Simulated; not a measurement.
# InNi3N: elastic constants

Aim: for InNi3N, find the equilibrium cell, relax to small forces and stress and compute the elastic constants.

Method: DFT PBE, scalar-relativistic, plane waves, PAW.

**1. The structure to begin with**

The structure is cubic, space group Pm-3m (No. 221). The conventional cell has a = 3.840 Å, b = 3.840 Å, c = 3.840 Å, α = 90.00°, β = 90.00°, γ = 90.00°. In (site symmetry m-3m) has 12 Ni at 2.72 Å as nearest neighbours. Ni (site symmetry 4/mmm) has 2 N at 1.92 Å as nearest neighbours. N (site symmetry m-3m) has 6 Ni at 1.92 Å as nearest neighbours.

As a file:

```xyz
5
Lattice="3.8399 0.0000 0.0000 0.0000 3.8399 0.0000 0.0000 0.0000 3.8399" Properties=species:S:1:pos:R:3 pbc="T T T"
In    0.0000    0.0000    0.0000
Ni    1.9199    1.9199    0.0000
Ni    1.9199    0.0000    1.9199
Ni    0.0000    1.9199    1.9199
N     1.9199    1.9199    1.9199
```

The structure comes from the Materials Project (structure only).

(A quick probe on a coarse mesh, which set the mesh and smearing, is not shown.)

**3. The relaxation**

Input file input.yaml:

```yaml
crystal:
  lattice:
    - [3.83985571, 0.0, 0.0]
    - [0.0, 3.83985571, 0.0]
    - [0.0, 0.0, 3.83985571]
  atoms:
    - { symbol: In, position: [0.0, 0.0, 0.0] }
    - { symbol: Ni, position: [0.5, 0.5, 0.0] }
    - { symbol: Ni, position: [0.5, 0.0, 0.5] }
    - { symbol: Ni, position: [0.0, 0.5, 0.5] }
    - { symbol: "N", position: [0.5, 0.5, 0.5] }
basis:
  ecutwfc: 420
kpoints:
  mp_grid: { grid: [10, 10, 10] }
hamiltonian:
  xc: pbe
scf:
  occupations: { method: gaussian, width: 0.1 }
output:
  forces: true
  stress: true
  eigenvalues: true
  write_density: true
  write_potential: true
  elf: true
  volumetric_format: npy
relax:
  adjacent_minimum: "off"
  f_tol: 0.005
  max_steps: 80
  cell: { stress_tol: 0.05 }
```

Launch:

```sh
> dft run input.yaml --threads 2 --pin off --max-ram 5120MiB --backend cpu --events-out ev --progress --plain --runs-dir out
```

Further runs follow: tight relaxation for the response runs, with the smearing for a metal; elastic constants, atoms relaxed.

Before running it: what results should come out? Wanted: relaxed cell; volume; formation energy; C11, C12, C44; B, G, E; Poisson ratio; Debye temperature.

As calculated:

```
                                                               quantity                                                                      value
                                                           relaxed cell  a = 3.880 Å, b = 3.880 Å, c = 3.880 Å, α = 90.00°, β = 90.00°, γ = 90.00°
                                                   space group (0.01 Å)                                                            Pm-3m (No. 221)
                                                                 volume                                                              11.68 Å³/atom
formation energy (elements from runs with the same settings, not shown)                                                              -0.07 eV/atom
                                            C11, C12, C44 (relaxed-ion)                                                           277, 131, 55 GPa
                                           B, G, E (Hill) (relaxed-ion)                                                           180, 62, 166 GPa
                                            Poisson ratio (relaxed-ion)                                                                       0.35
                                                      Debye temperature                                                                      393 K
```

In words: Relaxation raised the volume by 3.2 %. It is stable against strain: the least eigenvalue of C is 55 GPa. B/G = 2.92 lies over 1.75, which by Pugh's rule of thumb suggests ductile behaviour; Young's modulus ranges from about 150 to 192 GPa with direction. A spin-polarised run here lost its starting moments, which speaks against magnetism, though one start doesn't rule it out. For a metal these values are sensitive to the k mesh.

Wall times with 5 atoms in the input: PBE single point, 16 s; PBE cell relaxation (2 runs), 52 to 66 s each; PBE elastic-constant run, 2.5 min. They ran on 2 threads (processor not recorded). The times give a sense of scale, and aren't a controlled comparison. The program was a development build.
